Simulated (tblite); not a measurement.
# GFN2-xTB run of C3H7NSe (SMILES C/N=C\C[SeH])

What is the electronic atomisation energy of C3H7NSe at GFN2-xTB? 

The results are computed with tblite 0.8.0.

22 further runs of the same task are left out: 22 set aside as unsound or not needed.

### 1 The structure to begin with

The species is C3H7NSe (12 atoms), meant as a singlet with charge 0. As SMILES, `C/N=C\C[SeH]`. Geometry: a GFN2-xTB relaxation, a rough one for these elements and not checked as a minimum. This is one conformer, not always the lowest.

Bond lengths: C1–N2 1.434 Å, N2–C3 1.255 Å, C3–C4 1.495 Å, C4–Se5 1.991 Å, C1–H6 1.089 Å, C1–H7 1.095 Å, C1–H8 1.093 Å, C3–H9 1.086 Å, C4–H10 1.090 Å, C4–H11 1.091 Å, Se5–H12 1.447 Å. Some angles: C1–N2–C3 121.7°, N2–C3–C4 128.2°, C3–C4–Se5 110.3°, N2–C1–H6 107.7°, N2–C1–H7 112.6°, N2–C1–H8 110.4°, N2–C3–H9 116.0°, C4–C3–H9 115.7°, C3–C4–H10 112.0°, C3–C4–H11 112.4°.

### 2 Energy and forces at GFN2-xTB

Contents of run.py:

```python
"""GFN2-xTB energy and gradient"""
import json
import numpy as np
from tblite.interface import Calculator

symbols = ["C", "N", "C", "C", "Se", "H", "H", "H", "H", "H", "H", "H"]
numbers = np.array([6, 7, 6, 6, 34, 1, 1, 1, 1, 1, 1, 1])
positions = np.array([  # bohr
    [-3.120410, -0.920939, 0.845010],
    [-0.966141, -0.425699, 2.411177],
    [1.208461, -0.174875, 1.498458],
    [1.999576, -0.351621, -1.207724],
    [1.483057, 2.949371, -2.938826],
    [-4.805536, -0.612536, 1.985781],
    [-3.189933, 0.302885, -0.823089],
    [-3.110281, -2.885668, 0.206131],
    [2.702932, 0.252581, 2.837178],
    [3.993388, -0.830591, -1.399985],
    [0.845463, -1.683727, -2.278216],
    [2.959443, 4.380820, -1.135914],
])

xtb = Calculator("GFN2-xTB", numbers, positions, charge=0, uhf=0)
xtb.set("verbosity", 0)
xtb.set("accuracy", 0.1)
xtb.add("spin-polarization", 1.0)
sp = xtb.singlepoint()

print(f"total energy: {sp.get('energy'):.8f} Eh")
eps = np.atleast_2d(sp.get("orbital-energies")) * 27.211386
occ = np.atleast_2d(sp.get("orbital-occupations"))
filled = occ.sum(axis=0) if eps.shape[0] == 1 else occ[0]
homo = np.nonzero(filled > 0.5)[0].max()
print("  MO   occupation   energy/eV")
for i in range(max(0, homo - 4), min(eps.shape[1], homo + 5)):
    print(f"{i + 1:4d} {filled[i]:10.4f} {eps[0, i]:12.4f}")
mu = sp.get("dipole") * 2.541746
print(f"Dipole moment: {np.linalg.norm(mu):.4f} D, components " + " ".join(f"{c:.4f}" for c in mu))
q = sp.get("charges")
g = sp.get("gradient")
print("atom     charge      dE/dx        dE/dy        dE/dz   (Eh/bohr)")
for i, s in enumerate(symbols):
    print(f"{s:<2}{i + 1:<3} {q[i]:9.4f} {g[i, 0]:12.7f} {g[i, 1]:12.7f} {g[i, 2]:12.7f}")
print(f"gradient norm {np.linalg.norm(g):.6f} Eh/bohr")
out = {k: np.asarray(sp.get(k)).tolist() for k in ("energy", "gradient", "charges", "dipole", "orbital-energies", "orbital-occupations")}
out.update(symbols=symbols, positions=(positions * 0.529177210903).tolist())
json.dump(out, open("results.json", "w"))
```

Run with:

```sh
$ python run.py
```

The log of the run:

```text
total energy: -16.04890081 Eh
  MO   occupation   energy/eV
  11     1.0000     -12.8619
  12     1.0000     -12.5570
  13     1.0000     -11.7429
  14     1.0000     -10.5374
  15     1.0000     -10.0687
  16     0.0000      -7.1446
  17     0.0000      -5.7732
  18     0.0000      -4.0074
  19     0.0000      -0.8262
Dipole moment: 1.6724 D, components 1.0262 -1.2916 -0.2750
atom     charge      dE/dx        dE/dy        dE/dz   (Eh/bohr)
C 1     -0.0237    0.0001201   -0.0000324    0.0001018
N 2     -0.2110   -0.0001024    0.0000258   -0.0000415
C 3      0.0700    0.0000659    0.0000449    0.0001280
C 4     -0.0272    0.0000655   -0.0000826   -0.0000687
Se5     -0.2458   -0.0000901   -0.0000974   -0.0001051
H 6      0.0527   -0.0000768   -0.0000142    0.0000153
H 7      0.0438   -0.0000202    0.0000712   -0.0000438
H 8      0.0441    0.0000216   -0.0000518   -0.0000299
H 9      0.0429   -0.0000294    0.0000161   -0.0000257
H 10     0.0551   -0.0000318    0.0000309   -0.0000189
H 11     0.0627   -0.0000411    0.0000170   -0.0000324
H 12     0.1365    0.0001186    0.0000724    0.0001207
gradient norm 0.000406 Eh/bohr
```

Run time: 0.37 s. Hardware: 1 thread of Intel Xeon at 2.50GHz (Skylake/Cascade Lake), shared host.

### 3 The C atom: the energy at GFN2-xTB

Contents of job.py:

```python
# GFN2-xTB single point
import json
import numpy as np
from tblite.interface import Calculator

symbols = ["C"]
numbers = np.array([6])
positions = np.array([  # bohr
    [0.000000, 0.000000, 0.000000],
])

calc = Calculator("GFN2-xTB", numbers, positions, charge=0, uhf=2)
calc.set("verbosity", 0)
calc.set("accuracy", 0.1)
calc.add("spin-polarization", 1.0)
res = calc.singlepoint()

print(f"total energy: {res.get('energy') * 27.211386:.8f} eV")
eps = np.atleast_2d(res.get("orbital-energies")) * 27.211386
occ = np.atleast_2d(res.get("orbital-occupations"))
filled = occ.sum(axis=0) if eps.shape[0] == 1 else occ[0]
homo = np.nonzero(filled > 0.5)[0].max()
print(f"HOMO {eps[0, homo]:.4f} eV")
if homo + 1 < eps.shape[1]:
    print(f"LUMO {eps[0, homo + 1]:.4f} eV, gap {eps[0, homo + 1] - eps[0, homo]:.4f} eV")
mu = res.get("dipole") * 2.541746
print(f"|mu|: {np.linalg.norm(mu):.4f} D, components " + " ".join(f"{c:.4f}" for c in mu))
q = res.get("charges")
print("Charges:", " ".join(f"{s}{i + 1}={c:+.4f}" for i, (s, c) in enumerate(zip(symbols, q))))
out = {k: np.asarray(res.get(k)).tolist() for k in ("energy", "gradient", "charges", "dipole", "orbital-energies", "orbital-occupations")}
out.update(symbols=symbols, positions=(positions * 0.529177210903).tolist())
json.dump(out, open("results.json", "w"))
```

Run the same way, it converges to -1.83865 Eh (log not shown).

### 4 The H atom: the energy at GFN2-xTB

Contents of script.py:

```python
import json
import numpy as np
from tblite.interface import Calculator

symbols = ["H"]
numbers = np.array([1])
positions = np.array([  # bohr
    [0.000000, 0.000000, 0.000000],
])

calc = Calculator("GFN2-xTB", numbers, positions, charge=0, uhf=1)
calc.set("verbosity", 0)
calc.set("accuracy", 0.1)
calc.add("spin-polarization", 1.0)
sp = calc.singlepoint()

print(f"Total energy: {sp.get('energy') * 627.5095:.8f} kcal/mol")
eps = np.atleast_2d(sp.get("orbital-energies")) * 27.211386
occ = np.atleast_2d(sp.get("orbital-occupations"))
filled = occ.sum(axis=0) if eps.shape[0] == 1 else occ[0]
homo = np.nonzero(filled > 0.5)[0].max()
print(f"HOMO {eps[0, homo]:.4f} eV")
if homo + 1 < eps.shape[1]:
    print(f"LUMO {eps[0, homo + 1]:.4f} eV, gap {eps[0, homo + 1] - eps[0, homo]:.4f} eV")
mu = sp.get("dipole") * 2.541746
print(f"dipole: {np.linalg.norm(mu):.4f} D, components " + " ".join(f"{c:.4f}" for c in mu))
q = sp.get("charges")
print("Charges:", " ".join(f"{s}{i + 1}={c:+.4f}" for i, (s, c) in enumerate(zip(symbols, q))))
out = {k: np.asarray(sp.get(k)).tolist() for k in ("energy", "gradient", "charges", "dipole", "orbital-energies", "orbital-occupations")}
out.update(symbols=symbols, positions=(positions * 0.529177210903).tolist())
json.dump(out, open("results.json", "w"))
```

Run the same way, it converges to -0.42930 Eh (log not shown).

### 5 The N atom: the energy at GFN2-xTB

Contents of job.py:

```python
"""GFN2-xTB single point"""
import json
import numpy as np
from tblite.interface import Calculator

symbols = ["N"]
numbers = np.array([7])
positions = np.array([  # bohr
    [0.000000, 0.000000, 0.000000],
])

calculator = Calculator("GFN2-xTB", numbers, positions, charge=0, uhf=3)
calculator.set("accuracy", 0.1)
calculator.add("spin-polarization", 1.0)
result = calculator.singlepoint()

print(f"Total energy: {result.get('energy') * 627.5095:.8f} kcal/mol")
eps = np.atleast_2d(result.get("orbital-energies")) * 27.211386
occ = np.atleast_2d(result.get("orbital-occupations"))
filled = occ.sum(axis=0) if eps.shape[0] == 1 else occ[0]
homo = np.nonzero(filled > 0.5)[0].max()
print(f"HOMO {eps[0, homo]:.4f} eV")
if homo + 1 < eps.shape[1]:
    print(f"LUMO {eps[0, homo + 1]:.4f} eV, gap {eps[0, homo + 1] - eps[0, homo]:.4f} eV")
mu = result.get("dipole") * 2.541746
print(f"|mu|: {np.linalg.norm(mu):.4f} D, components " + " ".join(f"{c:.4f}" for c in mu))
q = result.get("charges")
print("Charges:", " ".join(f"{s}{i + 1}={c:+.4f}" for i, (s, c) in enumerate(zip(symbols, q))))
out = {k: np.asarray(result.get(k)).tolist() for k in ("energy", "gradient", "charges", "dipole", "orbital-energies", "orbital-occupations")}
out.update(symbols=symbols, positions=(positions * 0.529177210903).tolist())
json.dump(out, open("results.json", "w"))
```

Run with:

```sh
$ python job.py
```

The log of the run:

```text
------------------------------------------------------------
  cycle        total energy    energy error   density error
------------------------------------------------------------
      1     -2.720349161272  -2.7203492E+00   6.5712874E-01
      2     -2.720349161272   0.0000000E+00   3.9427724E-01
      3     -2.720349161272   0.0000000E+00   2.3654269E-05
      4     -2.720349161272   0.0000000E+00   1.7470453E-13
------------------------------------------------------------

 total:                                   0.001 sec
Total energy: -1707.04494202 kcal/mol
HOMO -14.7496 eV
|mu|: 0.0000 D, components 0.0000 0.0000 0.0000
Charges: N1=+0.0000
```

It took 0.35 s on 1 thread of Intel Xeon at 2.50GHz (Skylake/Cascade Lake), shared host.

### 6 The Se atom: a single-point energy at GFN2-xTB

Contents of geom.xyz:

```xyz
1
start geometry
Se     0.000000     0.000000     0.000000
```

Contents of xtb_job.py:

```python
import json
import numpy as np
from tblite.interface import Calculator
from tblite.interface import symbols_to_numbers

symbols = list(map(str, np.loadtxt("geom.xyz", skiprows=2, usecols=0, dtype=str, ndmin=1)))
numbers = np.array(symbols_to_numbers(symbols))
positions = np.loadtxt("geom.xyz", skiprows=2, usecols=(1, 2, 3), ndmin=2) / 0.529177210903

xtb = Calculator("GFN2-xTB", numbers, positions, charge=0, uhf=2)
xtb.set("accuracy", 0.1)
xtb.add("spin-polarization", 1.0)
wfn = xtb.singlepoint()

print(f"Total energy: {wfn.get('energy') * 627.5095:.8f} kcal/mol")
eps = np.atleast_2d(wfn.get("orbital-energies")) * 27.211386
occ = np.atleast_2d(wfn.get("orbital-occupations"))
filled = occ.sum(axis=0) if eps.shape[0] == 1 else occ[0]
homo = np.nonzero(filled > 0.5)[0].max()
print(f"HOMO {eps[0, homo]:.4f} eV")
if homo + 1 < eps.shape[1]:
    print(f"LUMO {eps[0, homo + 1]:.4f} eV, gap {eps[0, homo + 1] - eps[0, homo]:.4f} eV")
mu = wfn.get("dipole") * 2.541746
print(f"|mu|: {np.linalg.norm(mu):.4f} D, components " + " ".join(f"{c:.4f}" for c in mu))
q = wfn.get("charges")
print("Charges:", " ".join(f"{s}{i + 1}={c:+.4f}" for i, (s, c) in enumerate(zip(symbols, q))))
out = {k: np.asarray(wfn.get(k)).tolist() for k in ("energy", "gradient", "charges", "dipole", "orbital-energies", "orbital-occupations")}
out.update(symbols=symbols, positions=(positions * 0.529177210903).tolist())
json.dump(out, open("results.json", "w"))
```

Run the same way, it converges to -3.14587 Eh (log not shown).

### 7 Results

At GFN2-xTB:

| quantity | value |
| --- | --- |
| molecule: total energy | -16.04890 Eh |
| molecule: dipole moment | 1.67 D |
| molecule: HOMO energy | -10.07 eV |
| molecule: LUMO energy | -7.14 eV |
| molecule: HOMO–LUMO gap | 2.92 eV |
| molecule: largest force on an atom | 0.009 eV/Å |
| C atom: total energy | -1.83865 Eh |
| C atom: dipole moment | 0.00 D |
| C atom: HOMO energy (as the program lists it) | -14.11 eV |
| C atom: largest force on an atom | 0.000 eV/Å |
| H atom: total energy | -0.42930 Eh |
| H atom: dipole moment | 0.00 D |
| H atom: HOMO energy (as the program lists it) | -12.66 eV |
| H atom: largest force on an atom | 0.000 eV/Å |
| N atom: total energy | -2.72035 Eh |
| N atom: dipole moment | 0.00 D |
| N atom: HOMO energy (as the program lists it) | -14.75 eV |
| N atom: largest force on an atom | 0.000 eV/Å |
| Se atom: total energy | -3.14587 Eh |
| Se atom: dipole moment | 0.00 D |
| Se atom: HOMO energy (as the program lists it) | -11.65 eV |
| Se atom: LUMO energy (as the program lists it) | -0.76 eV |
| Se atom: largest force on an atom | 0.000 eV/Å |
| electronic atomisation energy | 45.216 eV |

In words: Taking the molecule apart into free atoms costs 45.22 eV (4363 kJ/mol), before zero-point energy and without spin-orbit coupling. Tight-binding and semi-empirical models aren't fitted to free atoms, so this value can be far from the true one.
